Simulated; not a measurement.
**CsTa: which structure is lowest**

2 trial structures of CsTa are relaxed, then compared.


Program: an electronic-structure code. Level of theory: DFT PBE, scalar-relativistic, plane waves, PAW. These are calculated values, not measurements.

1 further run of the same task is left out (it didn't finish).

### 1 The starting structure

Symmetry: P4/mmm, No. 123, tetragonal system. The conventional cell has a = 3.675 Å, b = 3.675 Å, c = 4.816 Å, α = 90.00°, β = 90.00°, γ = 90.00°. Around Cs (site symmetry 4/mmm) lie 8 Ta at 3.54 Å and 4 Cs at 3.67 Å. Ta (site symmetry 4/mmm) is surrounded by 8 Cs at 3.54 Å and 4 Ta at 3.67 Å.

Coordinates:

```
CELL_PARAMETERS angstrom
3.67459 0.00000 0.00000
0.00000 3.67459 0.00000
0.00000 0.00000 4.81634
ATOMIC_POSITIONS crystal
Cs 0.50000 0.50000 0.50000
Ta 0.00000 0.00000 0.00000
```

This is candidate A: CuAu (L1_0) type (P4/mmm, No. 123).

### 2 A first look at the start (candidate A)

The input, input.yaml:

```yaml
crystal:
  lattice:
    - [3.6745884375, 0.0, 0.0]
    - [0.0, 3.6745884375, 0.0]
    - [0.0, 0.0, 4.8163355592]
  atoms:
    - { symbol: Cs, position: [0.5, 0.5, 0.5] }
    - { symbol: Ta, position: [0.0, 0.0, 0.0] }
basis:
  ecutwfc: 420
kpoints:
  mp_grid: { grid: [6, 6, 4] }
hamiltonian:
  xc: pbe
scf:
  occupations: { method: gaussian, width: 0.1 }
  lower_state_search: "off"
output:
  forces: true
  stress: true
  eigenvalues: true
```

Command:

```bash
dft run input.yaml --threads 1 --pin off --max-ram 2560MiB --backend cpu --events-out ev --progress --plain --runs-dir out
```

Standard output, cut to the lines that bear on the results:

```text
Warning: RAYON_NUM_THREADS=1 ignored (pool sized by the plan → 1); use --threads N
[...]
Pseudopotentials: kind: paw
Pseudopotential: Cs, paw, valence charge 9, recommended cutoff 420 eV (normal), Cs.paw
Pseudopotential: Ta, paw, valence charge 13, recommended cutoff 420 eV (normal), Ta.paw
Functional definition: PBE
[...]
Crystal: 2 atoms, lattice volume = 65.033 Å³
Basis set: ecut = 420 eV, 1257 PW (Γ), exchange–correlation on 50×50×72 points (8 copies of the dense FFT grid, shifted against one another)
Bands: 15, of which v1, the nominal top of the filled ones, is band 11 counted from 1 (10 counted from 0)
Symmetry: 16 space group operations
Space group: P4/mmm (ITA 123), of the structure as read, at distance tolerance 4.0e-5 Å
[...]
SCF converged after 6 iterations
Free energy (F): -15597.675170 eV
[...]
E sigma→0 (E₀):  -15597.663217 eV
Entropy (-TS):   -0.023906 eV (-11.953 meV/atom)
Fermi energy:    10.183488 eV
[...]
--- Forces (eV/Å), atoms counted from 1 ---
  atom   1  Cs     0.00000000    -0.00000000    -0.00000000
  atom   2  Ta    -0.00000000     0.00000000     0.00000000
[...]
--- Stress (GPa, compression-positive) ---
       -5.388268       0.000000      -0.000000
        0.000000      -5.388268      -0.000000
       -0.000000      -0.000000       3.936133
  P = ⅓ Tr σ = -2.2801 GPa (-22.801 kbar)
--- Band table (eV; the first three rows and the last of 30) ---
  k-point 0: bands = ["-58.5663", "-25.0003", "-24.9585", "-24.9585", "-11.9272", "1.1182", "2.1254", "2.1254", "6.0139", "8.7746", "8.7764", "10.8569", "10.8569", "11.7950", "13.8714"]
[...]
```

Run time: 2 s. Hardware: 1 thread of Arm Neoverse V1, shared host; peak memory 0.33 GiB.

The probe gives pressure -2.3 GPa, largest force 0.00 eV/Å, gap on this mesh none (metal). The gap decides the next run's mesh: 16×16×12 points.

### 3 Relaxing cell and atoms (candidate A)

Edit input.yaml of step 2 so:

```diff
@@ -11,3 +11,3 @@
 kpoints:
-  mp_grid: { grid: [6, 6, 4] }
+  mp_grid: { grid: [16, 16, 12] }
 hamiltonian:
@@ -16,3 +16,2 @@
   occupations: { method: gaussian, width: 0.1 }
-  lower_state_search: "off"
 output:
@@ -21 +20,6 @@
   eigenvalues: true
+relax:
+  adjacent_minimum: "off"
+  f_tol: 0.01
+  max_steps: 80
+  cell: { stress_tol: 0.05 }
```

Command:

```bash
dft run input.yaml --threads 1 --pin off --max-ram 2560MiB --backend cpu --events-out ev --progress --plain --runs-dir out
```

Standard output:

```text
Warning: RAYON_NUM_THREADS=1 ignored (pool sized by the plan → 1); use --threads N
Engine: dft, aarch64-unknown-linux-gnu
Pseudopotentials: kind: paw
Pseudopotential: Cs, paw, valence charge 9, recommended cutoff 420 eV (normal), Cs.paw
Pseudopotential: Ta, paw, valence charge 13, recommended cutoff 420 eV (normal), Ta.paw
Functional definition: PBE
  parameter kappa = 0.804
  parameter beta = 0.06672455060314922
  exchange = pbe_x(kappa = kappa, mu = beta*pi^2/3)
  correlation = pbe_c(beta = beta)
Crystal: 2 atoms, lattice volume = 65.033 Å³
Basis set: ecut = 420 eV, 1257 PW (Γ), exchange–correlation on 50×50×72 points (8 copies of the dense FFT grid, shifted against one another)
Bands: 15, of which v1, the nominal top of the filled ones, is band 11 counted from 1 (10 counted from 0)
Symmetry: 16 space group operations
Space group: P4/mmm (ITA 123), of the structure as read, at distance tolerance 4.0e-5 Å
k-points: 315 of 3072
Non-local potential: Cs, projectors of the file, l = 0: 3, l = 1: 2, l = 2: 2, l = 3: 2
Non-local potential: Ta, projectors of the file, l = 0: 3, l = 1: 2, l = 2: 2, l = 3: 1
PAW form: soft (Blöchl's): semilocal exchange-correlation on the pseudo side does not see the compensation charge
PAW one-centre angular grid: Cs, 194 points (default); XC on 64 Gauss nodes
PAW one-centre angular grid: Ta, 590 points (default); XC on 64 Gauss nodes
Initial density: superposition of atomic densities (neutral atoms: chi_scale 0, normalization atom), corrected by the library's trained network
Initial wavefunctions: pseudopotential atomic-orbital guess
Functional: x = pbe(κ = 0.804, μ = 0.2195149727645171), c = pbe(β = 0.06672455060314922)
SCF iter   1: F=—  HF=-15597.695614 eV  |F-HF|=—  |Δ(HF+E_count)|=         —  Δρ=3.34e-3  dr2=5.78e-3  ethr=1.77e-3  ⟨swp⟩=5.1  Hψ=26993  notcnv=0
preconditioner: auto → Kerker (q_TF=auto, 2.277 Å⁻¹)  [metal: Δε(μ)=0.005 eV  Ē_g=6.231 eV  σ=0.100 eV  W_gap=0.03  n_scr=14 (ndim 8)  ℏωp=16.0 eV  f_vac=0.000  D(μ)=3.95/eV (n_scr^D=36)]
SCF iter   2: F=—  HF=-15597.696058 eV  |F-HF|=—  |Δ(HF+E_count)|=   4.44e-4  Δρ=1.97e-3  dr2=2.09e-3  ethr=2.63e-5  ⟨swp⟩=1.0  Hψ=7246  notcnv=0
SCF iter   3: F=—  HF=-15597.696274 eV  |F-HF|=—  |Δ(HF+E_count)|=   2.16e-4  Δρ=2.97e-4  dr2=7.85e-5  ethr=9.49e-6  ⟨swp⟩=2.2  Hψ=5719  notcnv=0
SCF iter   4: F=—  HF=-15597.696292 eV  |F-HF|=—  |Δ(HF+E_count)|=   1.82e-5  Δρ=8.40e-5  dr2=5.79e-6  ethr=3.57e-7  ⟨swp⟩=2.2  Hψ=6370  notcnv=0
SCF iter   5: F=—  HF=-15597.696293 eV  |F-HF|=—  |Δ(HF+E_count)|=   4.96e-7  Δρ=2.31e-5  dr2=5.52e-7  ethr=2.63e-8  ⟨swp⟩=2.2  Hψ=5828  notcnv=0
SCF iter   6: F=-15597.696293 eV  HF=-15597.696293 eV  |F-HF|=5.23e-9  |Δ(HF+E_count)|=   5.14e-8  Δρ=6.66e-6  dr2=2.62e-8  ethr=4.55e-10  ⟨swp⟩=4.8  Hψ=18485  notcnv=0
SCF 1 converged in 6 iterations: F = -15597.696293 eV  dr2 = 2.62e-8
relax step   1: F+E_penalty+E_count = -15597.69629277 eV  Δ(F+E_penalty+E_count) = +0.000e0 eV  max|allowed force component| = 1.627e-29 eV/Å  Δτ_max = 0.0000 Å  P = -2.325 GPa  Ω = 65.033 Å³  (6 SCF iters, dr2 threshold 1.00e-7 eV, accepted)
Crystal: 2 atoms, lattice volume = 62.187 Å³
Basis set: ecut = 420 eV, 1229 PW (Γ), exchange–correlation on 50×50×72 points (8 copies of the dense FFT grid, shifted against one another)
Initial density: handed on by an earlier stage of this run
Initial wavefunctions: those handed on with the density
iter 1 solved again at ethr=6.80e-5 eV; its pass at ethr=3.10e-3 eV (dr2=1.50e-2 eV) is discarded
SCF iter   1: F=—  HF=-15598.003667 eV  |F-HF|=—  |Δ(HF+E_count)|=         —  Δρ=5.49e-3  dr2=1.50e-2  ethr=6.80e-5  ⟨swp⟩=1.2  Hψ=33851  notcnv=0
preconditioner: auto → Kerker (q_TF=auto, 2.294 Å⁻¹)  [metal: Δε(μ)=0.005 eV  Ē_g=6.393 eV  σ=0.100 eV  W_gap=0.03  n_scr=14 (ndim 8)  ℏωp=16.3 eV  f_vac=0.000  D(μ)=4.41/eV (n_scr^D=48)]
SCF iter   2: F=—  HF=-15598.001796 eV  |F-HF|=—  |Δ(HF+E_count)|=   1.87e-3  Δρ=2.62e-3  dr2=3.38e-3  ethr=6.80e-5  ⟨swp⟩=1.0  Hψ=4725  notcnv=0
SCF iter   3: F=—  HF=-15598.001815 eV  |F-HF|=—  |Δ(HF+E_count)|=   1.84e-5  Δρ=4.50e-4  dr2=1.14e-4  ethr=1.54e-5  ⟨swp⟩=1.8  Hψ=5431  notcnv=0
SCF iter   4: F=—  HF=-15598.001887 eV  |F-HF|=—  |Δ(HF+E_count)|=   7.29e-5  Δρ=9.58e-5  dr2=1.02e-5  ethr=5.20e-7  ⟨swp⟩=2.2  Hψ=6303  notcnv=0
SCF iter   5: F=—  HF=-15598.001889 eV  |F-HF|=—  |Δ(HF+E_count)|=   1.13e-6  Δρ=2.71e-5  dr2=1.49e-6  ethr=4.65e-8  ⟨swp⟩=2.6  Hψ=7175  notcnv=0
SCF iter   6: F=-15598.001888 eV  HF=-15598.001888 eV  |F-HF|=1.42e-8  |Δ(HF+E_count)|=   2.84e-7  Δρ=6.77e-6  dr2=4.93e-8  ethr=9.09e-10  ⟨swp⟩=3.1  Hψ=18142  notcnv=0
the search or the solves at the SCF's close seem to have found levels that the self-consistency loop had missed (the run counts 3). By its estimate they hold under 1e-12 electrons; where the run keeps them, the occupations were computed again with them
SCF 2 converged in 6 iterations: F = -15598.001888 eV  dr2 = 4.93e-8
relax step   2: F+E_penalty+E_count = -15598.00188833 eV  Δ(F+E_penalty+E_count) = -3.056e-1 eV  max|allowed force component| = 1.565e-30 eV/Å  Δτ_max = 0.0000 Å  P = -1.794 GPa  Ω = 62.187 Å³  energy of the carried Pulay correction = +2.265e-4 eV  (6 SCF iters, dr2 threshold 2.00e-7 eV, accepted)
Crystal: 2 atoms, lattice volume = 58.760 Å³
Basis set: ecut = 420 eV, 1153 PW (Γ), exchange–correlation on 50×50×72 points (8 copies of the dense FFT grid, shifted against one another)
iter 1 solved again at ethr=3.54e-5 eV; its pass at ethr=3.10e-3 eV (dr2=7.78e-3 eV) is discarded
SCF iter   1: F=—  HF=-15598.324890 eV  |F-HF|=—  |Δ(HF+E_count)|=         —  Δρ=3.78e-3  dr2=7.80e-3  ethr=3.54e-5  ⟨swp⟩=1.2  Hψ=33948  notcnv=0
preconditioner: auto → Kerker (q_TF=auto, 2.316 Å⁻¹)  [metal: Δε(μ)=0.002 eV  Ē_g=6.655 eV  σ=0.100 eV  W_gap=0.01  n_scr=14 (ndim 8)  ℏωp=16.8 eV  f_vac=0.000  D(μ)=4.40/eV (n_scr^D=46)]
SCF iter   2: F=—  HF=-15598.324214 eV  |F-HF|=—  |Δ(HF+E_count)|=   6.77e-4  Δρ=2.00e-3  dr2=1.98e-3  ethr=3.54e-5  ⟨swp⟩=1.0  Hψ=4726  notcnv=0
SCF iter   3: F=—  HF=-15598.324432 eV  |F-HF|=—  |Δ(HF+E_count)|=   2.18e-4  Δρ=4.00e-4  dr2=8.68e-5  ethr=9.00e-6  ⟨swp⟩=2.5  Hψ=6767  notcnv=0
SCF iter   4: F=—  HF=-15598.324479 eV  |F-HF|=—  |Δ(HF+E_count)|=   4.67e-5  Δρ=9.12e-5  dr2=7.36e-6  ethr=3.95e-7  ⟨swp⟩=2.6  Hψ=7191  notcnv=0
SCF iter   5: F=—  HF=-15598.324480 eV  |F-HF|=—  |Δ(HF+E_count)|=   1.26e-6  Δρ=2.82e-5  dr2=8.19e-7  ethr=3.35e-8  ⟨swp⟩=2.5  Hψ=6681  notcnv=0
SCF iter   6: F=-15598.324480 eV  HF=-15598.324480 eV  |F-HF|=2.67e-8  |Δ(HF+E_count)|=   3.34e-8  Δρ=7.02e-6  dr2=5.82e-8  ethr=9.09e-10  ⟨swp⟩=5.0  Hψ=21041  notcnv=0
SCF 3 converged in 6 iterations: F = -15598.324480 eV  dr2 = 5.82e-8
relax step   3: F+E_penalty+E_count = -15598.32448020 eV  Δ(F+E_penalty+E_count) = -3.226e-1 eV  max|allowed force component| = 5.571e-30 eV/Å  Δτ_max = 0.0000 Å  P = -0.508 GPa  Ω = 58.760 Å³  energy of the carried Pulay correction = +5.103e-4 eV  (6 SCF iters, dr2 threshold 2.00e-7 eV, accepted)
[... from here on, the SCF cycles and remarks between the steps are left out ...]
relax step   4: F+E_penalty+E_count = -15598.55066751 eV  Δ(F+E_penalty+E_count) = -2.262e-1 eV  max|allowed force component| = 8.258e-31 eV/Å  Δτ_max = 0.0000 Å  P = +0.873 GPa  Ω = 56.954 Å³  energy of the carried Pulay correction = +6.702e-4 eV  (6 SCF iters, dr2 threshold 2.00e-7 eV, accepted)
relax step   5: F+E_penalty+E_count = -15598.68284820 eV  Δ(F+E_penalty+E_count) = -1.322e-1 eV  max|allowed force component| = 4.068e-31 eV/Å  Δτ_max = 0.0000 Å  P = +1.378 GPa  Ω = 57.150 Å³  energy of the carried Pulay correction = +6.625e-4 eV  (6 SCF iters, dr2 threshold 2.00e-7 eV, accepted)
relax step   6: F+E_penalty+E_count = -15598.76397793 eV  Δ(F+E_penalty+E_count) = -8.113e-2 eV  max|allowed force component| = 2.541e-30 eV/Å  Δτ_max = 0.0000 Å  P = +0.584 GPa  Ω = 58.998 Å³  energy of the carried Pulay correction = +5.178e-4 eV  (5 SCF iters, dr2 threshold 2.00e-7 eV, accepted)
relax step   7: F+E_penalty+E_count = -15598.81111991 eV  Δ(F+E_penalty+E_count) = -4.714e-2 eV  max|allowed force component| = 9.614e-30 eV/Å  Δτ_max = 0.0000 Å  P = +1.091 GPa  Ω = 59.401 Å³  energy of the carried Pulay correction = +4.939e-4 eV  (6 SCF iters, dr2 threshold 2.00e-7 eV, accepted)
relax step   8: F+E_penalty+E_count = -15598.82331535 eV  Δ(F+E_penalty+E_count) = -1.220e-2 eV  max|allowed force component| = 1.177e-30 eV/Å  Δτ_max = 0.0000 Å  P = -0.046 GPa  Ω = 61.409 Å³  energy of the carried Pulay correction = +3.403e-4 eV  (5 SCF iters, dr2 threshold 2.00e-7 eV, accepted)
relax step   9: F+E_penalty+E_count = -15598.82341175 eV  Δ(F+E_penalty+E_count) = -9.640e-5 eV  max|allowed force component| = 3.929e-31 eV/Å  Δτ_max = 0.0000 Å  P = -0.005 GPa  Ω = 61.414 Å³  energy of the carried Pulay correction = +3.404e-4 eV  (5 SCF iters, dr2 threshold 3.87e-8 eV, accepted)
relax step  10: F+E_penalty+E_count = -15598.84427950 eV  Δ(F+E_penalty+E_count) = -2.087e-2 eV  max|allowed force component| = 1.957e-31 eV/Å  Δτ_max = 0.0000 Å  P = +0.419 GPa  Ω = 61.414 Å³  stress off target by 1.21e0 GPa  SCF on the basis re-selected at this cell (its energy is not comparable with the rows above)  (7 SCF iters)
relax step  11: F+E_penalty+E_count = -15598.85062970 eV  Δ(F+E_penalty+E_count) = -6.350e-3 eV  max|allowed force component| = 1.042e-30 eV/Å  Δτ_max = 0.0000 Å  P = +0.032 GPa  Ω = 62.627 Å³  energy of the carried Pulay correction = -9.769e-5 eV  (5 SCF iters, dr2 threshold 2.00e-7 eV, accepted)
relax step  12: F+E_penalty+E_count = -15598.85114598 eV  Δ(F+E_penalty+E_count) = -5.163e-4 eV  max|allowed force component| = 1.553e-30 eV/Å  Δτ_max = 0.0000 Å  P = -0.010 GPa  Ω = 62.958 Å³  energy of the carried Pulay correction = -1.238e-4 eV  (4 SCF iters, dr2 threshold 2.00e-7 eV, accepted)
iter 1 solved again at ethr=7.92e-7 eV; its pass at ethr=3.10e-3 eV (dr2=1.74e-4 eV) is discarded
SCF iter   1: F=—  HF=-15598.851197 eV  |F-HF|=—  |Δ(HF+E_count)|=         —  Δρ=1.54e-4  dr2=4.58e-7  ethr=7.92e-7  ⟨swp⟩=2.4  Hψ=38737  notcnv=0
eigensolver tolerance schedule: the retry pair's looser diagonalisation over-reported the residual by 379.94 of it (diagonalisation noise at 0.11 of the residual, at the tolerance the schedule requests for it); recorded, not acted on — ethr = c·dr2/N_el stays at c = 1.0e-1
preconditioner: auto → Kerker (q_TF=auto, 2.290 Å⁻¹)  [metal: Δε(μ)=0.004 eV  Ē_g=7.085 eV  σ=0.100 eV  W_gap=0.02  n_scr=16 (ndim 8)  ℏωp=16.2 eV  f_vac=0.000  D(μ)=3.84/eV (n_scr^D=38)]
SCF iter   2: F=—  HF=-15598.851282 eV  |F-HF|=—  |Δ(HF+E_count)|=   8.49e-5  Δρ=7.81e-5  dr2=1.25e-7  ethr=2.08e-9  ⟨swp⟩=2.0  Hψ=6733  notcnv=0
SCF iter   3: F=—  HF=-15598.851312 eV  |F-HF|=—  |Δ(HF+E_count)|=   2.99e-5  Δρ=3.98e-6  dr2=5.75e-9  ethr=5.70e-10  ⟨swp⟩=2.4  Hψ=7568  notcnv=0
SCF iter   4: F=—  HF=-15598.851312 eV  |F-HF|=—  |Δ(HF+E_count)|=   4.47e-8  Δρ=1.32e-6  dr2=1.54e-9  ethr=2.61e-11  ⟨swp⟩=2.0  Hψ=5568  notcnv=0
SCF iter   5: F=—  HF=-15598.851312 eV  |F-HF|=—  |Δ(HF+E_count)|=   3.43e-9  Δρ=2.62e-7  dr2=1.01e-10  ethr=6.98e-12  ⟨swp⟩=2.1  Hψ=6735  notcnv=0
SCF iter   6: F=-15598.851312 eV  HF=-15598.851312 eV  |F-HF|=1.82e-12  |Δ(HF+E_count)|=  5.46e-12  Δρ=6.64e-8  dr2=4.76e-12  ethr=1.00e-12  ⟨swp⟩=5.2  Hψ=19359  notcnv=0
SCF 13 converged in 6 iterations: F = -15598.851312 eV  dr2 = 4.76e-12
relax step  13: F+E_penalty+E_count = -15598.85131174 eV  Δ(F+E_penalty+E_count) = -1.658e-4 eV  max|allowed force component| = 1.185e-30 eV/Å  Δτ_max = 0.0000 Å  P = -0.006 GPa  Ω = 62.958 Å³  stress off target by 1.18e-2 GPa  SCF on the basis re-selected at this cell (its energy is not comparable with the rows above)  (6 SCF iters)
basis re-selected at this cell: Δ(F+E_penalty+E_count) = -1.658e-4 eV, ΔP = +0.003 GPa vs the last step (what re-selecting the basis moved, of the pressure what is left beyond the Pulay correction that the steps carried, after the strain that the cell walked since its last selection, with what the two solves' SCF thresholds leave and, on support functions, any second-order correction that the steps lacked; it is no measure of the basis error at this ecutwfc). This SCF's stress stands 1.18e-2 GPa from its target on what of the cell is left free (relax.cell.stress_tol is 5.00e-2 GPa) and its largest allowed force component is 1.18e-30 eV/Å (relax.f_tol is 1.00e-2 eV/Å): within both
SCF converged after 6 iterations
Free energy (F): -15598.851312 eV
Harris-Foulkes:  -15598.851312 eV  (|F-HF|=1.82e-12)
Internal energy: -15598.832097 eV  (E = F + TS)
E sigma→0 (E₀):  -15598.841704 eV
Entropy (-TS):   -0.019215 eV (-9.607 meV/atom)
Fermi energy:    10.597854 eV
--- Per-component energies (eV) ---
  E_band       = -220.434172
  E_kinetic    = 506.198434
  E_local      = -1114.993423  (includes V_loc(G=0)·N_el)
  E_nonlocal   = 44.722169
  E_hartree    = 401.722250
  E_xc         = -390.770774
  E_vxc        = -328.078159  (∫ρ·V_xc dr)
  E_paw        = -13462.212746  (= ΣΔE_a)
  E_vpaw       = -131.727884  (= ΣTr[D̂ρ^β])
  E_aug_tail   = 0.000151  (compensation charges beyond the density's cutoff)
  E_ewald      = -1583.498157
  E_smearing   = -0.019215  (= −TS)
  E_closure    = 0.000000  (closes the sum)
  Σ components = -15598.851312   (vs F -15598.851312, Δ=0.00e0)
--- Forces (eV/Å), atoms counted from 1 ---
  atom   1  Cs    -0.00000000     0.00000000     0.00000000
  atom   2  Ta     0.00000000     0.00000000     0.00000000
  max |Σ_I F_I| component: 2.36e-30 eV/Å
--- Stress (GPa, compression-positive) ---
       -0.011820      -0.000000      -0.000000
       -0.000000      -0.011820       0.000000
       -0.000000       0.000000       0.004980
  P = ⅓ Tr σ = -0.0062 GPa (-0.062 kbar)
--- Band table (eV; the first three rows and the last of 315) ---
  k-point 0: bands = ["-57.5255", "-24.0480", "-23.7275", "-23.7275", "-13.0691", "0.2612", "3.2319", "3.2319", "5.5027", "9.1759", "9.8342", "12.6226", "12.6398", "13.0911", "13.0911"]
  k-point 1: bands = ["-57.5255", "-24.0481", "-23.7275", "-23.7275", "-13.0690", "0.2519", "3.2318", "3.2318", "5.5433", "9.1766", "9.8426", "12.4904", "12.6360", "13.0966", "13.0966"]
  k-point 2: bands = ["-57.5255", "-24.0481", "-23.7275", "-23.7275", "-13.0685", "0.2267", "3.2313", "3.2313", "5.6571", "9.1788", "9.8682", "12.1479", "12.6256", "13.1120", "13.1120"]
  k-point 314: bands = ["-57.4895", "-24.0577", "-24.0577", "-23.9740", "-11.0549", "-0.9165", "-0.9165", "2.2164", "8.7353", "9.5889", "10.5127", "10.5127", "11.4115", "12.6583", "12.6583"]
--- Relaxed structure (11 steps of the walk, 11 accepted, 2 SCFs on fresh bases) ---
  F+E_penalty+E_count = -15598.85131174 eV   max|allowed force component| = 1.185e-30 eV/Å   (the final SCF, on the basis selected at the relaxed cell)
  cell:  # Å, volume = 62.9576 Å³
    - [3.084570752269206, -2.6617454763477834e-33, -3.0797979041976996e-34]
    - [-1.9578127883880386e-33, 3.084570752269206, -5.499474124685502e-34]
    - [-1.5569802628770437e-33, -7.2082392992135125e-34, 6.61695782067859]
  atoms:
    - { symbol: Cs, position: [0.5, 0.5, 0.5] }
    - { symbol: Ta, position: [2.3288591415174647e-35, -5.312869865703579e-35, -3.4129916406051375e-35] }
```

It took 4.5 min on 1 thread of Arm Neoverse V1, shared host; peak memory 0.57 GiB.

The steps of the relaxation:

| step | E - E(step 1) (eV/cell) | largest force component (eV/Å) | pressure (GPa) | volume (Å³) |
| --- | --- | --- | --- | --- |
| 1 | 0.0000 | 0.0000 | -2.32 | 65.03 |
| 2 | -0.3056 | 0.0000 | -1.79 | 62.19 |
| 3 | -0.6282 | 0.0000 | -0.51 | 58.76 |
| 4 | -0.8544 | 0.0000 | 0.87 | 56.95 |
| 5 | -0.9866 | 0.0000 | 1.38 | 57.15 |
| 6 | -1.0677 | 0.0000 | 0.58 | 59.00 |
| 7 | -1.1148 | 0.0000 | 1.09 | 59.40 |
| 8 | -1.1270 | 0.0000 | -0.05 | 61.41 |
| 9 | -1.1271 | 0.0000 | -0.01 | 61.41 |
| 10 | -1.1480 | 0.0000 | 0.42 | 61.41 |
| 11 | -1.1543 | 0.0000 | 0.03 | 62.63 |
| 12 | -1.1549 | 0.0000 | -0.01 | 62.96 |
| 13 | -1.1550 | 0.0000 | -0.01 | 62.96 |

Step 1 is the start. Steps 10, 13 each repeat the geometry before them on a plane-wave basis chosen anew, so the energy can jump there without any move.

|  | before | after | change |
| --- | --- | --- | --- |
| a (Å) | 3.675 | 3.085 | -16.1 % |
| b (Å) | 3.675 | 3.085 | -16.1 % |
| c (Å) | 4.816 | 6.617 | +37.4 % |
| volume (Å³/atom) | 32.52 | 31.48 | -3.2 % |
| shortest distance (Å) | 3.543 | 3.085 | -12.9 % |
| space group (0.01 Å) | P4/mmm | P4/mmm | same |

The run keeps the 16 symmetry operations of the start, so it could not have lowered the symmetry.

### 4 Changed: mp_grid.grid [11, 11, 8], accuracy high, ecutwfc left out

The input, input.yaml:

```yaml
crystal:
  lattice:
    - [3.0845707523, 0.0, 0.0]
    - [0.0, 3.0845707523, 0.0]
    - [0.0, 0.0, 6.6169578207]
  atoms:
    - { symbol: Cs, position: [0.5, 0.5, 0.5] }
    - { symbol: Ta, position: [0.0, 0.0, 0.0] }
kpoints:
  mp_grid: { grid: [11, 11, 8] }
hamiltonian:
  xc: pbe
scf:
  occupations: { method: gaussian, width: 0.1 }
output:
  forces: true
  eigenvalues: true
  stress: true
accuracy: high
```

Command:

```bash
dft run input.yaml --threads 1 --pin off --max-ram 2560MiB --backend cpu --events-out ev --progress --plain --runs-dir out
```

Standard output, cut to the lines that bear on the results:

```text
Warning: RAYON_NUM_THREADS=1 ignored (pool sized by the plan → 1); use --threads N
[...]
Pseudopotentials: kind: paw
Pseudopotential: Cs, paw, valence charge 9, recommended cutoff 420 eV (normal), Cs.paw
Pseudopotential: Ta, paw, valence charge 13, recommended cutoff 420 eV (normal), Ta.paw
Functional definition: PBE
[...]
Crystal: 2 atoms, lattice volume = 62.958 Å³
[...]
  atom   2  Ta     0.00000000    -0.00000000     0.00000000
[...]
--- Stress (GPa, compression-positive) ---
        0.024742       0.000000       0.000000
        0.000000       0.024742       0.000000
        0.000000       0.000000      -0.144455
  P = ⅓ Tr σ = -0.0317 GPa (-0.317 kbar)
--- Band table (eV; the first three rows and the last of 105) ---
  k-point 0: bands = ["-57.5402", "-24.0642", "-23.7407", "-23.7407", "-13.0605", "0.2650", "3.2422", "3.2422", "5.4957", "9.1656", "9.8267", "12.6185", "12.6513", "13.0792", "13.0792"]
[...]
```

Run time: 7.5 s. Hardware: 1 thread of Arm Neoverse V1, shared host; peak memory 0.39 GiB.

```
    run     ending  energy change  pressure (GPa)  gap (eV)  force (eV/Å)  cycles     time
 step 3  converged              0             0.0      0.00          0.00       -  4.5 min
variant  converged  -0.4 meV/atom             0.0      0.00          0.00      10    7.5 s
```

Changing the k-point mesh and accuracy level hardly moves the energy: -0.4 meV/atom.

### 5 Candidate B: rock salt type (Fm-3m, No. 225)

The structure is cubic, space group Fm-3m (No. 225). The conventional cell has a = 6.320 Å, b = 6.320 Å, c = 6.320 Å, α = 90.00°, β = 90.00°, γ = 90.00°. Around Cs (site symmetry m-3m) lie 6 Ta at 3.16 Å. Ta (site symmetry m-3m) has 6 Cs at 3.16 Å as nearest neighbours.

```cif
data_structure
_symmetry_space_group_name_H-M 'P 1'
_symmetry_Int_Tables_number 1
_cell_length_a 4.4687
_cell_length_b 4.4687
_cell_length_c 4.4687
_cell_angle_alpha 60.000
_cell_angle_beta 60.000
_cell_angle_gamma 60.000
_cell_volume 63.10
loop_
_atom_site_label
_atom_site_type_symbol
_atom_site_fract_x
_atom_site_fract_y
_atom_site_fract_z
_atom_site_occupancy
Cs1 Cs 0.00000 0.00000 0.00000 1
Ta1 Ta 0.50000 0.50000 0.50000 1
```

(Continued in part 2 of 3.)
